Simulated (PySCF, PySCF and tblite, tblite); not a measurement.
**C5H9FO: conformers and averaged spectra**

Aim: find the conformers of C5H9FO (`F[C@H]1CCCCO1`), weigh them, and average their properties.

Programs: PySCF 2.14.0 with density-fitted response routines of our own, and tblite 0.8.0. All values are computed, except where a source is named. Atoms count from 0 throughout.

### 1 The starting structure

16 atoms, charge 0, multiplicity 1; geometry from: MMFF94s geometry.

Bonds of the start (Å): C1–C2 1.53, C1–H7 1.09, C1–O6 1.42, C2–C3 1.52, C2–H8 1.10, C2–H9 1.08, C3–C4 1.52, C3–H10 1.11, C3–H11 1.10, C4–C5 1.53, C4–H12 1.09, C4–H13 1.08, C5–H14 1.09, C5–H15 1.11, C5–O6 1.43, F0–C1 1.36.

### 2 GFN2-xTB relaxation, conformer 1

What the job is given:

```
{"job": {"xc": "GFN2-xTB", "basis": "xTB", "kind": "relax"}, "charge": 0, "multiplicity": 1}
F      1.112000     1.778600     0.557200
C      1.102400     0.946300    -0.519500
C      1.297500    -0.495100    -0.030100
C      0.091900    -0.932500     0.793200
C     -1.214000    -0.640700     0.081800
C     -1.255400     0.811800    -0.388900
O     -0.122100     1.117900    -1.209000
H      1.933100     1.243900    -1.165800
H      1.381700    -1.156200    -0.902300
H      2.200200    -0.583100     0.563600
H      0.162700    -2.012800     1.018500
H      0.098400    -0.416800     1.765800
H     -1.289800    -1.294300    -0.791400
H     -2.064300    -0.856500     0.719600
H     -2.154000     0.995800    -0.982000
H     -1.287900     1.502600     0.478000
```

The run is started by

```bash
$ OMP_NUM_THREADS=1 python ens_run.py task.json out
```

One launch serves the whole session.

What it wrote:

```text
step      E/eV     max force
  0    -656.07332    1.234
  1    -656.11738    0.383
  2    -656.13140    0.373
  3    -656.14260    0.348
  4    -656.15193    0.326
  5    -656.15640    0.169
  6    -656.15886    0.102
  7    -656.16043    0.121
  8    -656.16181    0.116
  9    -656.16274    0.076
 10    -656.16357    0.081
 11    -656.16455    0.105
 12    -656.16569    0.115
 13    -656.16682    0.096
 14    -656.16776    0.071
 15    -656.16854    0.093
 16    -656.16927    0.082
 17    -656.16987    0.057
 18    -656.17033    0.049
 19    -656.17073    0.072
 20    -656.17110    0.076
 21    -656.17144    0.052
 22    -656.17172    0.045
 23    -656.17199    0.041
 24    -656.17225    0.049
 25    -656.17247    0.035
 26    -656.17247    0.035
 27    -656.17255    0.023
 28    -656.17265    0.019
 29    -656.17269    0.024
 30    -656.17278    0.022
 31    -656.17283    0.016
 32    -656.17287    0.014
 33    -656.17291    0.015
 34    -656.17294    0.014
 35    -656.17296    0.014
 36    -656.17299    0.012
 37    -656.17301    0.011
 38    -656.17302    0.008
 39    -656.17304    0.009
 40    -656.17304    0.008
 41    -656.17305    0.008
 42    -656.17306    0.008
 43    -656.17307    0.008
 44    -656.17308    0.005
 45    -656.17308    0.005
 46    -656.17308    0.005
 47    -656.17308    0.005
 48    -656.17309    0.005
 49    -656.17309    0.005
 50    -656.17309    0.003
```

Gain 0.100 eV; displacement 0.07 Å root mean square.

**GFN2-xTB relaxation, conformer 2**

What the job is given:

```
{"job": {"xc": "GFN2-xTB", "basis": "xTB", "kind": "relax"}, "charge": 0, "multiplicity": 1}
F     -1.499900     1.957000    -0.620500
C     -1.130500     1.037900     0.287900
C     -1.188400    -0.356000    -0.335100
C     -0.117400    -1.253200     0.214300
C      1.263800    -0.636100     0.038500
C      1.196700     0.886100    -0.089000
O      0.175500     1.402500     0.748400
H     -1.802400     1.112800     1.153300
H     -2.188400    -0.785600    -0.182700
H     -1.078900    -0.265100    -1.421000
H     -0.301800    -1.419200     1.291800
H     -0.156200    -2.250700    -0.249600
H      1.886400    -0.912600     0.896900
H      1.760800    -1.044900    -0.861400
H      2.152100     1.333800     0.226800
H      1.021000     1.202200    -1.109900
```

What it wrote:

```text
step      E/eV     max force
  0    -655.87564    1.963
  1    -655.96630    0.552
  2    -655.97950    0.307
  3    -655.98675    0.273
  4    -655.99505    0.320
  5    -655.99908    0.190
  6    -656.00117    0.094
  7    -656.00223    0.085
  8    -656.00325    0.104
  9    -656.00405    0.077
 10    -656.00455    0.051
 11    -656.00490    0.046
 12    -656.00526    0.058
 13    -656.00571    0.063
 14    -656.00622    0.070
 15    -656.00670    0.057
 16    -656.00711    0.045
 17    -656.00749    0.052
 18    -656.00793    0.068
 19    -656.00853    0.094
 20    -656.00932    0.090
 21    -656.01019    0.079
 22    -656.01099    0.074
 23    -656.01166    0.056
 24    -656.01218    0.064
 25    -656.01257    0.045
 26    -656.01286    0.042
 27    -656.01309    0.040
 28    -656.01331    0.042
 29    -656.01354    0.043
 30    -656.01374    0.035
 31    -656.01374    0.035
 32    -656.01382    0.029
 33    -656.01396    0.025
 34    -656.01403    0.027
 35    -656.01422    0.032
 36    -656.01435    0.034
 37    -656.01449    0.028
 38    -656.01461    0.031
 39    -656.01474    0.029
 40    -656.01487    0.033
 41    -656.01501    0.039
 42    -656.01515    0.037
 43    -656.01530    0.041
 44    -656.01542    0.034
 45    -656.01552    0.026
 46    -656.01561    0.031
 47    -656.01571    0.034
 48    -656.01583    0.033
 49    -656.01597    0.029
 50    -656.01609    0.025
 51    -656.01622    0.030
 52    -656.01635    0.033
 53    -656.01648    0.036
 54    -656.01661    0.032
 55    -656.01674    0.029
 56    -656.01691    0.034
 57    -656.01711    0.041
 58    -656.01730    0.035
 59    -656.01744    0.029
 60    -656.01755    0.033
 61    -656.01766    0.030
 62    -656.01775    0.028
 63    -656.01783    0.024
 64    -656.01788    0.017
 65    -656.01792    0.015
 66    -656.01794    0.013
 67    -656.01797    0.011
 68    -656.01799    0.012
 69    -656.01802    0.013
 70    -656.01804    0.011
 71    -656.01806    0.012
 72    -656.01807    0.011
 73    -656.01809    0.012
 74    -656.01810    0.011
 75    -656.01811    0.008
 76    -656.01812    0.007
 77    -656.01812    0.007
 78    -656.01813    0.008
 79    -656.01814    0.010
 80    -656.01815    0.009
 81    -656.01816    0.008
 82    -656.01817    0.009
 83    -656.01819    0.008
 84    -656.01820    0.005
 85    -656.01820    0.003
```

Relaxing gained 0.143 eV and moved the atoms by 0.13 Å on average (rms).

### 3 GFN2-xTB relaxation, conformer 3

What the job is given:

```
{"job": {"xc": "GFN2-xTB", "basis": "xTB", "kind": "relax"}, "charge": 0, "multiplicity": 1}
F     -2.443800     0.721400    -1.097200
C     -1.359900     0.625600    -0.312500
C     -1.047200    -0.855400    -0.070300
C      0.258300    -1.015100     0.666800
C      1.365000    -0.224300     0.003200
C      0.920700     1.216400    -0.245700
O     -0.286000     1.263200    -0.995600
H     -1.561700     1.153200     0.637900
H     -1.874500    -1.330000     0.471800
H     -0.990400    -1.359900    -1.039700
H      0.135700    -0.674900     1.706400
H      0.529200    -2.085300     0.724300
H      2.274200    -0.245600     0.609600
H      1.597800    -0.692700    -0.972000
H      0.786400     1.762000     0.705600
H      1.688800     1.750400    -0.804000
```

What it wrote:

```text
step      E/eV     max force
  0    -655.94156    1.286
  1    -655.98182    0.329
  2    -655.98933    0.297
  3    -655.99932    0.276
  4    -656.00384    0.222
  5    -656.00629    0.117
  6    -656.00775    0.105
  7    -656.00904    0.098
  8    -656.00967    0.056
  9    -656.00997    0.039
 10    -656.00997    0.039
 11    -656.01011    0.032
 12    -656.01079    0.036
 13    -656.01097    0.041
 14    -656.01164    0.047
 15    -656.01200    0.046
 16    -656.01238    0.052
 17    -656.01270    0.048
 18    -656.01309    0.046
 19    -656.01346    0.044
 20    -656.01377    0.043
 21    -656.01395    0.028
 22    -656.01405    0.024
 23    -656.01412    0.022
 24    -656.01420    0.020
 25    -656.01429    0.022
 26    -656.01437    0.023
 27    -656.01444    0.019
 28    -656.01448    0.017
 29    -656.01450    0.014
 30    -656.01453    0.012
 31    -656.01455    0.012
 32    -656.01457    0.011
 33    -656.01458    0.011
 34    -656.01459    0.009
 35    -656.01460    0.009
 36    -656.01461    0.008
 37    -656.01462    0.007
 38    -656.01462    0.006
 39    -656.01463    0.005
 40    -656.01463    0.005
 41    -656.01463    0.004
```

Gain 0.073 eV; displacement 0.05 Å root mean square.

GFN2-xTB relaxation, conformer 4:

What the job is given:

```
{"job": {"xc": "GFN2-xTB", "basis": "xTB", "kind": "relax"}, "charge": 0, "multiplicity": 1}
F     -0.861700    -1.287500     1.372900
C     -1.092000    -1.036200     0.044600
C     -1.328900     0.442900    -0.156700
C     -0.037900     1.242300    -0.330300
C      1.119100     0.528400     0.374600
C      1.265000    -0.908800    -0.134100
O      0.065500    -1.461400    -0.662700
H     -1.943800    -1.630400    -0.254600
H     -1.934500     0.593000    -1.063300
H     -1.920000     0.840300     0.687600
H      0.189900     1.333300    -1.391700
H     -0.165200     2.247300     0.071100
H      2.053500     1.079000     0.236600
H      0.937800     0.516700     1.445900
H      2.007900    -0.935900    -0.935100
H      1.637700    -1.554000     0.683800
```

What it wrote:

```text
step      E/eV     max force
  0    -655.86106    1.837
  1    -655.92206    0.376
  2    -655.93396    0.380
  3    -655.94765    0.356
  4    -655.95599    0.312
  5    -655.96074    0.154
  6    -655.96364    0.148
  7    -655.96594    0.144
  8    -655.96837    0.168
  9    -655.97060    0.110
 10    -655.97263    0.110
 11    -655.97512    0.168
 12    -655.97856    0.209
 13    -655.98295    0.208
 14    -655.98767    0.172
 15    -655.99166    0.146
 16    -655.99425    0.138
 17    -655.99586    0.116
 18    -655.99685    0.067
 19    -655.99754    0.071
 20    -655.99823    0.092
 21    -655.99899    0.108
 22    -655.99966    0.078
 23    -656.00011    0.054
 24    -656.00044    0.047
 25    -656.00083    0.064
 26    -656.00133    0.067
 27    -656.00182    0.066
 28    -656.00218    0.046
 29    -656.00241    0.038
 30    -656.00241    0.038
 31    -656.00251    0.026
 32    -656.00271    0.031
 33    -656.00279    0.031
 34    -656.00298    0.026
 35    -656.00307    0.019
 36    -656.00316    0.023
 37    -656.00322    0.020
 38    -656.00328    0.019
 39    -656.00333    0.022
 40    -656.00340    0.022
 41    -656.00347    0.022
 42    -656.00354    0.021
 43    -656.00361    0.025
 44    -656.00368    0.022
 45    -656.00375    0.022
 46    -656.00382    0.025
 47    -656.00388    0.023
 48    -656.00393    0.017
 49    -656.00398    0.015
 50    -656.00402    0.019
 51    -656.00405    0.022
 52    -656.00409    0.021
 53    -656.00414    0.028
 54    -656.00421    0.027
 55    -656.00430    0.022
 56    -656.00438    0.024
 57    -656.00445    0.023
 58    -656.00454    0.025
 59    -656.00464    0.025
 60    -656.00474    0.025
 61    -656.00482    0.024
 62    -656.00490    0.021
 63    -656.00499    0.024
 64    -656.00509    0.029
 65    -656.00520    0.022
 66    -656.00529    0.024
 67    -656.00537    0.026
 68    -656.00545    0.027
 69    -656.00553    0.024
 70    -656.00560    0.021
 71    -656.00566    0.015
 72    -656.00569    0.011
 73    -656.00571    0.008
 74    -656.00573    0.007
 75    -656.00573    0.006
 76    -656.00574    0.006
 77    -656.00575    0.005
 78    -656.00575    0.004
```

Gain 0.145 eV; displacement 0.15 Å root mean square.

### 4 GFN2-xTB relaxation, conformer 5

What the job is given:

```
{"job": {"xc": "GFN2-xTB", "basis": "xTB", "kind": "relax"}, "charge": 0, "multiplicity": 1}
F      1.045700     1.699800     0.825800
C      1.113500     0.992800    -0.337100
C      1.251000    -0.492000     0.011700
C      0.022000    -0.969000     0.781500
C     -1.227000    -0.156800     0.486000
C     -1.151600     0.436800    -0.922100
O     -0.033200     1.313800    -1.100600
H      2.006700     1.346200    -0.864700
H      1.323900    -1.066300    -0.921500
H      2.144500    -0.679000     0.596700
H     -0.154800    -2.035000     0.553200
H      0.217500    -0.933000     1.869300
H     -2.127300    -0.773100     0.599900
H     -1.298600     0.659600     1.205800
H     -1.084500    -0.348600    -1.669700
H     -2.055500     1.012800    -1.125500
```

What it wrote:

```text
step      E/eV     max force
  0    -655.88703    1.279
  1    -655.93982    0.400
  2    -655.95479    0.289
  3    -655.96629    0.347
  4    -655.97542    0.280
  5    -655.97938    0.136
  6    -655.98135    0.084
  7    -655.98247    0.107
  8    -655.98341    0.084
  9    -655.98388    0.048
 10    -655.98414    0.037
 11    -655.98414    0.037
 12    -655.98426    0.034
 13    -655.98471    0.050
 14    -655.98489    0.053
 15    -655.98545    0.050
 16    -655.98595    0.065
 17    -655.98655    0.065
 18    -655.98700    0.050
 19    -655.98739    0.051
 20    -655.98775    0.055
 21    -655.98805    0.039
 22    -655.98824    0.032
 23    -655.98833    0.025
 24    -655.98840    0.020
 25    -655.98845    0.017
 26    -655.98849    0.015
 27    -655.98852    0.013
 28    -655.98854    0.015
 29    -655.98858    0.014
 30    -655.98860    0.013
 31    -655.98862    0.013
 32    -655.98864    0.012
 33    -655.98865    0.009
 34    -655.98866    0.011
 35    -655.98868    0.011
 36    -655.98870    0.011
 37    -655.98871    0.012
 38    -655.98873    0.011
 39    -655.98875    0.011
 40    -655.98877    0.012
 41    -655.98880    0.017
 42    -655.98883    0.020
 43    -655.98886    0.014
 44    -655.98888    0.011
 45    -655.98889    0.008
 46    -655.98890    0.011
 47    -655.98891    0.011
 48    -655.98892    0.010
 49    -655.98893    0.010
 50    -655.98894    0.010
 51    -655.98896    0.012
 52    -655.98897    0.009
 53    -655.98898    0.009
 54    -655.98899    0.009
 55    -655.98901    0.014
 56    -655.98903    0.018
 57    -655.98905    0.013
 58    -655.98906    0.009
 59    -655.98907    0.007
 60    -655.98908    0.008
 61    -655.98909    0.009
 62    -655.98909    0.005
 63    -655.98909    0.004
```

Relaxing gained 0.102 eV and moved the atoms by 0.06 Å on average (rms).

### 5 DFT optimisation, start 1: PBE0-D3(BJ)/def2-SVP

What the job is given:

```
{"job": {"kind": "geom", "xc": "PBE0", "basis": "def2-SVP", "d3": "d3bj", "grid": 1, "maxiter": 40}, "charge": 0, "multiplicity": 1}
F      1.216316     1.777763     0.575915
C      1.082090     0.926196    -0.518226
C      1.269231    -0.510531    -0.031762
C      0.078153    -0.926306     0.829556
C     -1.209419    -0.668901     0.049838
C     -1.251952     0.799683    -0.361935
O     -0.116141     1.162205    -1.142678
H      1.868711     1.226756    -1.223695
H      1.342738    -1.152003    -0.911407
H      2.201084    -0.571836     0.530569
H      0.161399    -1.979182     1.103007
H      0.073694    -0.333672     1.746981
H     -1.231079    -1.295431    -0.844315
H     -2.084570    -0.899598     0.657668
H     -2.110268     1.014889    -1.000125
H     -1.297585     1.438913     0.529198
```

What it wrote:

```text
step      E/eV     max force
  0    -10077.72457   0.9005
  1    -10077.75333   0.1595
  2    -10077.75483   0.0294
  3    -10077.75482   0.0081
```

Run time: 35 s. Hardware: 1 thread of Arm Neoverse V2, shared host; peak memory 0.57 GiB.

Relaxing gained 0.030 eV and moved the atoms by 0.03 Å on average (rms).

### 6 DFT optimisation, start 2: PBE0-D3(BJ)/def2-SVP

What the job is given:

```
{"job": {"kind": "geom", "xc": "PBE0", "basis": "def2-SVP", "d3": "d3bj", "grid": 1, "maxiter": 40}, "charge": 0, "multiplicity": 1}
F     -1.461021     1.948554    -0.708081
C     -1.116259     1.015286     0.272554
C     -1.189483    -0.382829    -0.352236
C     -0.104685    -1.248690     0.281704
C      1.272317    -0.658816    -0.041416
C      1.191945     0.878242    -0.023724
O      0.114295     1.330682     0.786058
H     -1.843756     1.164397     1.080676
H     -2.180249    -0.807522    -0.197471
H     -1.016579    -0.295615    -1.426842
H     -0.254449    -1.260772     1.363399
H     -0.174010    -2.273216    -0.083155
H      1.999913    -1.009605     0.690209
H      1.600108    -0.986686    -1.028678
H      2.085739     1.322605     0.414868
H      1.068575     1.272928    -1.039276
```

What it wrote:

```text
step      E/eV     max force
  0    -10077.51740   0.8519
  1    -10077.55266   0.2431
  2    -10077.55490   0.0279
  3    -10077.55465   0.2261
  4    -10077.55624   0.0328
  5    -10077.55636   0.0175
```

Wall time 52 s (1 thread of Arm Neoverse V2, shared host); peak memory 0.57 GiB.

Relaxing gained 0.039 eV and moved the atoms by 0.10 Å on average (rms).

### 7 DFT optimisation, start 3: PBE0-D3(BJ)/def2-SVP

What the job is given:

```
{"job": {"kind": "geom", "xc": "PBE0", "basis": "def2-SVP", "d3": "d3bj", "grid": 1, "maxiter": 40}, "charge": 0, "multiplicity": 1}
F     -2.434753     0.760768    -1.092713
C     -1.328021     0.613162    -0.308671
C     -1.039212    -0.871062    -0.091702
C      0.258225    -1.011675     0.701250
C      1.365950    -0.241740    -0.015844
C      0.915251     1.201902    -0.237346
O     -0.291664     1.267219    -0.968428
H     -1.556680     1.115827     0.653477
H     -1.879941    -1.328828     0.429906
H     -0.936499    -1.339439    -1.072297
H      0.118434    -0.602808     1.705436
H      0.525642    -2.064468     0.799191
H      2.286185    -0.249924     0.568502
H      1.563579    -0.703679    -0.984514
H      0.785292     1.704575     0.734225
H      1.640612     1.759112    -0.831884
```

What it wrote:

```text
step      E/eV     max force
  0    -10077.59863   0.8670
  1    -10077.63354   0.1640
  2    -10077.63469   0.0227
```

It took 26 s on 1 thread of Arm Neoverse V2, shared host; peak memory 0.62 GiB.

Gain 0.036 eV; displacement 0.03 Å root mean square.

### 8 DFT optimisation, start 4: PBE0-D3(BJ)/def2-SVP

What the job is given:

```
{"job": {"kind": "geom", "xc": "PBE0", "basis": "def2-SVP", "d3": "d3bj", "grid": 1, "maxiter": 40}, "charge": 0, "multiplicity": 1}
F     -1.041125    -1.395829     1.345576
C     -1.063312    -1.031731    -0.000957
C     -1.322338     0.481172    -0.091605
C     -0.015872     1.214181    -0.399980
C      1.098879     0.556644     0.406701
C      1.292630    -0.871695    -0.107396
O      0.087408    -1.451282    -0.611028
H     -1.878737    -1.618488    -0.443796
H     -2.066081     0.678900    -0.862708
H     -1.724410     0.809190     0.868131
H      0.212999     1.130534    -1.464578
H     -0.110035     2.270937    -0.150642
H      2.035870     1.104821     0.312404
H      0.815228     0.540283     1.460808
H      1.979463    -0.891757    -0.957201
H      1.691836    -1.516936     0.684861
```

What it wrote:

```text
step      E/eV     max force
  0    -10077.50618   0.8065
  1    -10077.53776   0.3010
  2    -10077.53772   0.1196
  3    -10077.54110   0.1056
  4    -10077.54149   0.1220
  5    -10077.54209   0.0422
  6    -10077.54233   0.0204
```

It took 60 s on 1 thread of Arm Neoverse V2, shared host; peak memory 0.57 GiB.

The energy fell by 0.036 eV, and the atoms moved 0.11 Å (root mean square).

### 9 DFT optimisation, start 5: PBE0-D3(BJ)/def2-SVP

What the job is given:

```
{"job": {"kind": "geom", "xc": "PBE0", "basis": "def2-SVP", "d3": "d3bj", "grid": 1, "maxiter": 40}, "charge": 0, "multiplicity": 1}
F      1.005236     1.700246     0.861771
C      1.077786     0.978330    -0.333126
C      1.236363    -0.498551     0.009028
C      0.012307    -1.009262     0.787305
C     -1.211787    -0.129580     0.503932
C     -1.141533     0.407566    -0.918201
O     -0.013163     1.262072    -1.111107
H      1.959962     1.385947    -0.847063
H      1.346308    -1.032124    -0.936245
H      2.150121    -0.632168     0.586832
H     -0.191130    -2.040818     0.495727
H      0.221615    -0.998612     1.856822
H     -2.132734    -0.697152     0.636537
H     -1.229710     0.717435     1.191480
H     -1.083865    -0.423595    -1.635282
H     -2.013374     1.019214    -1.159821
```

What it wrote:

```text
step      E/eV     max force
  0    -10077.52806   0.8113
  1    -10077.55615   0.1795
  2    -10077.55714   0.0608
  3    -10077.55826   0.0226
```

Run time: 35 s. Hardware: 1 thread of Arm Neoverse V2, shared host; peak memory 0.57 GiB.

Relaxing gained 0.030 eV and moved the atoms by 0.03 Å on average (rms).

(Part 1 of 4 ends here.)
